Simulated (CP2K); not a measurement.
**SnSe (SMILES [Se][Sn]): revPBE-D3(BJ)/TZV2P-MOLOPT-PBE-GTH (core potential)**

Aim: the energy change on altering one bond length of SnSe at revPBE-D3(BJ)/TZV2P-MOLOPT-PBE-GTH (core potential), from 2 runs. 

The calculation is run with CP2K 2026.2.

4 further runs of the same task are left out: 4 that didn't finish.

### 1 The molecule

SnSe: 2 atoms, total charge 0, spin state singlet. SMILES: `[Se][Sn]`. The shape is that of a PBE0-D4/def2-TZVP optimisation.

Bond lengths: Se1–Sn2 2.325 Å.

### 2 A single-point energy at revPBE-D3(BJ)/TZV2P-MOLOPT-PBE-GTH (core potential)

The input, gas.inp:

```
&GLOBAL
  PROJECT_NAME gas
  RUN_TYPE ENERGY
  PRINT_LEVEL MEDIUM
&END

&FORCE_EVAL
  METHOD QUICKSTEP
  &DFT
    BASIS_SET_FILE_NAME BASIS_MOLOPT_UZH
    POTENTIAL_FILE_NAME POTENTIAL_UZH
    CHARGE 0
    MULTIPLICITY 1
    ! Quickstep
    &QS
      METHOD GPW
      EPS_DEFAULT 1.0E-10
    &END
    ! real-space grids
    &MGRID
      CUTOFF 400
      REL_CUTOFF 50
      NGRIDS 4
    &END
    ! cluster boundary conditions
    &POISSON
      PERIODIC NONE
      POISSON_SOLVER MULTIPOLE
    &END
    &SCF
      SCF_GUESS ATOMIC
      EPS_SCF 1.0E-06
      MAX_SCF 40
      &OT ON
        MINIMIZER CG
        PRECONDITIONER FULL_SINGLE_INVERSE
      &END
      &OUTER_SCF
        EPS_SCF 1.0E-06
        MAX_SCF 10
      &END
    &END
    ! exchange and correlation
    &XC
      &XC_FUNCTIONAL
        &PBE
          PARAMETRIZATION REVPBE
        &END
      &END
      &VDW_POTENTIAL
        POTENTIAL_TYPE PAIR_POTENTIAL
        &PAIR_POTENTIAL
          TYPE DFTD3(BJ)
          PARAMETER_FILE_NAME dftd3.dat
          REFERENCE_FUNCTIONAL revPBE
          R_CUTOFF 15
        &END
      &END
    &END
    ! extra output
    &PRINT
      &MOMENTS
        PERIODIC F
        REFERENCE COM
        MAX_MOMENT 1
      &END
      &MO_CUBES
        NLUMO 3
        NHOMO -1
        WRITE_CUBE F
      &END
      &HIRSHFELD OFF
      &END
    &END
  &END
  ! structure
  &SUBSYS
    &CELL
      ABC [angstrom] 7 7 9.3
      PERIODIC NONE
    &END
    &COORD
      SCALED T
      Se   0.50000000   0.50000000   0.37498495
      Sn   0.50000000   0.50000000   0.62501505
    &END
    &KIND Se
      BASIS_SET TZV2P-MOLOPT-PBE-GTH-q6
      POTENTIAL GTH-PBE-q6
    &END
    &KIND Sn
      BASIS_SET TZV2P-MOLOPT-PBE-GTH-q14
      POTENTIAL GTH-PBE-q14
    &END
  &END
&END
```

Launch:

```sh
OMP_NUM_THREADS=1 cp2k.psmp -i gas.inp > gas.out 2>&1
```

The log of the run:

```text
CP2K| version string:                                       CP2K version 2026.2
[...]
 GLOBAL| Method name                                                        CP2K
[...]
 GLOBAL| Run type                                                         ENERGY
[...]
 DFT| Spin restricted Kohn-Sham (RKS) calculation                            RKS
 DFT| Multiplicity                                                             1
[...]
 DFT| Charge                                                                   0
[...]
 FUNCTIONAL| PBE:
[...]
 QS| Method:                                                                 GPW
[...]
 QS| Density cutoff [a.u.]:                                                200.0
[...]
 QS| Relative density cutoff [a.u.]:                                        25.0
[...]
                             - Atoms:                                          2
[...]
                             - Spherical basis functions:                     70
[...]
 Number of electrons:                                                         20
[...]
     1 OT CG       0.80E-01    0.7     0.26533598       -75.0899559325 -7.51E+01
[...]
    33 OT CG       0.20E+00    0.7     0.00000095       -77.0054911885 -1.21E-10
  *** SCF run converged in    33 steps ***
[...]
  Overlap energy of the core charge distribution:               0.00000002603728
  Self energy of the core charge distribution:               -127.25136631603212
  Core Hamiltonian energy:                                     36.20215824107558
  Hartree energy:                                              24.30043696146374
  Exchange-correlation energy:                                -10.25340437006476
  Dispersion energy:                                           -0.00331573101922
  Total energy:                                               -77.00549118853951
[...]
                     Mulliken Population Analysis
 #  Atom  Element  Kind  Atomic population                           Net charge
       1     Se       1          6.379308                             -0.379308
       2     Sn       2         13.620692                              0.379308
 # Total charge                             20.000000                  0.000000
[...]
  Dipole moment [Debye]
    X= -0.3876905E-04 Y= -0.2994680E-04 Z=  0.2502011E+01  Total=      2.5020112
[...]
 HOMO - LUMO gap [eV] :    2.907563
 ENERGY| Total FORCE_EVAL ( QS ) energy [hartree]            -77.005491188539509
[...]
```

Run time: 37 s. Hardware: 1 thread of Arm Neoverse V1, shared host; peak memory 0.49 GiB.

### 3 The distorted shape, same level

The input, qs.inp:

```
&GLOBAL
  PROJECT qs
  RUN_TYPE ENERGY
  PRINT_LEVEL MEDIUM
&END GLOBAL

&FORCE_EVAL
  METHOD QS
  &DFT
    BASIS_SET_FILE_NAME BASIS_MOLOPT_UZH
    POTENTIAL_FILE_NAME POTENTIAL_UZH
    ! Quickstep
    &QS
      METHOD GPW
      EPS_DEFAULT 1.0E-10
    &END QS
    &MGRID
      CUTOFF 400
      REL_CUTOFF 50
      NGRIDS 4
    &END MGRID
    &POISSON
      PERIODIC NONE
      POISSON_SOLVER MULTIPOLE
    &END POISSON
    ! SCF settings
    &SCF
      SCF_GUESS ATOMIC
      EPS_SCF 1.0E-06
      MAX_SCF 40
      &OT
        MINIMIZER CG
        PRECONDITIONER FULL_SINGLE_INVERSE
      &END OT
      &OUTER_SCF
        EPS_SCF 1.0E-06
        MAX_SCF 10
      &END OUTER_SCF
    &END SCF
    ! exchange and correlation
    &XC
      &XC_FUNCTIONAL
        &PBE
          PARAMETRIZATION REVPBE
        &END PBE
      &END XC_FUNCTIONAL
      &VDW_POTENTIAL
        POTENTIAL_TYPE PAIR_POTENTIAL
        &PAIR_POTENTIAL
          TYPE DFTD3(BJ)
          PARAMETER_FILE_NAME dftd3.dat
          REFERENCE_FUNCTIONAL revPBE
          R_CUTOFF 15
        &END PAIR_POTENTIAL
      &END VDW_POTENTIAL
    &END XC
    &PRINT
      &MOMENTS
        PERIODIC F
        REFERENCE COM
        MAX_MOMENT 1
      &END MOMENTS
      &MO_CUBES
        NLUMO 3
        NHOMO -1
        WRITE_CUBE F
      &END MO_CUBES
      &HIRSHFELD OFF
      &END HIRSHFELD
    &END PRINT
  &END DFT
  &SUBSYS
    ! vacuum box
    &CELL
      ABC 7 7 9.7
      PERIODIC NONE
    &END CELL
    &COORD
      Se     3.500000     3.500000     3.512950
      Sn     3.500000     3.500000     6.187050
    &END COORD
    &KIND Se
      BASIS_SET TZV2P-MOLOPT-PBE-GTH-q6
      POTENTIAL GTH-PBE-q6
    &END KIND
    &KIND Sn
      BASIS_SET TZV2P-MOLOPT-PBE-GTH-q14
      POTENTIAL GTH-PBE-q14
    &END KIND
  &END SUBSYS
&END FORCE_EVAL
```

Launch:

```sh
OMP_NUM_THREADS=1 cp2k.psmp -i qs.inp -o qs.out
```

The log of the run:

```text
CP2K| version string:                                       CP2K version 2026.2
[...]
 GLOBAL| Method name                                                        CP2K
[...]
 GLOBAL| Run type                                                         ENERGY
[...]
 DFT| Spin restricted Kohn-Sham (RKS) calculation                            RKS
 DFT| Multiplicity                                                             1
[...]
 DFT| Charge                                                                   0
[...]
 FUNCTIONAL| PBE:
[...]
 QS| Method:                                                                 GPW
[...]
 QS| Density cutoff [a.u.]:                                                200.0
[...]
 QS| Relative density cutoff [a.u.]:                                        25.0
[...]
                             - Atoms:                                          2
[...]
                             - Spherical basis functions:                     70
[...]
 Number of electrons:                                                         20
[...]
     1 OT CG       0.80E-01    0.6     0.25343671       -74.9486693942 -7.49E+01
[...]
     6 OT CG       0.65E-01    0.7     0.00000067       -76.9849554261 -4.68E-11
  *** SCF run converged in     6 steps ***
[...]
  Overlap energy of the core charge distribution:               0.00000000005307
  Self energy of the core charge distribution:               -127.25136631603212
  Core Hamiltonian energy:                                     36.04592002181656
  Hartree energy:                                              24.40440572890855
  Exchange-correlation energy:                                -10.18063825321503
  Dispersion energy:                                           -0.00327660767984
  Total energy:                                               -76.98495542614879
[...]
                     Mulliken Population Analysis
 #  Atom  Element  Kind  Atomic population                           Net charge
       1     Se       1          6.366596                             -0.366596
       2     Sn       2         13.633404                              0.366596
 # Total charge                             20.000000                 -0.000000
[...]
  Dipole moment [Debye]
    X=  0.1028449E-05 Y= -0.5889257E-05 Z=  0.3790280E+01  Total=      3.7902804
[...]
 HOMO - LUMO gap [eV] :    1.840220
 ENERGY| Total FORCE_EVAL ( QS ) energy [hartree]            -76.984955426148787
[...]
```

It took 51 s on 1 thread of Arm Neoverse V1, shared host; peak memory 0.49 GiB.

### 4 What came out

Level: revPBE-D3(BJ)/TZV2P-MOLOPT-PBE-GTH (core potential).

```
                                                           quantity         value
                                          first shape: total energy  -77.00549 Eh
                                         first shape: dipole moment        2.50 D
                                           first shape: HOMO energy      -5.84 eV
                                           first shape: LUMO energy      -2.94 eV
                                         first shape: HOMO–LUMO gap       2.91 eV
                                     first shape: dispersion energy  -8.71 kJ/mol
                                      distorted shape: total energy  -76.98496 Eh
                                     distorted shape: dipole moment        3.79 D
                                       distorted shape: HOMO energy      -5.30 eV
                                       distorted shape: LUMO energy      -3.46 eV
                                     distorted shape: HOMO–LUMO gap       1.84 eV
                                 distorted shape: dispersion energy  -8.60 kJ/mol
energy change with the Se1–Sn2 bond stretched from 2.325 to 2.674 Å      0.559 eV
```

**Reading.** With the Se1–Sn2 bond stretched from 2.325 to 2.674 Å the energy rises by 0.56 eV (12.9 kcal/mol). The first shape isn't relaxed at this level, so the change isn't measured from a minimum.
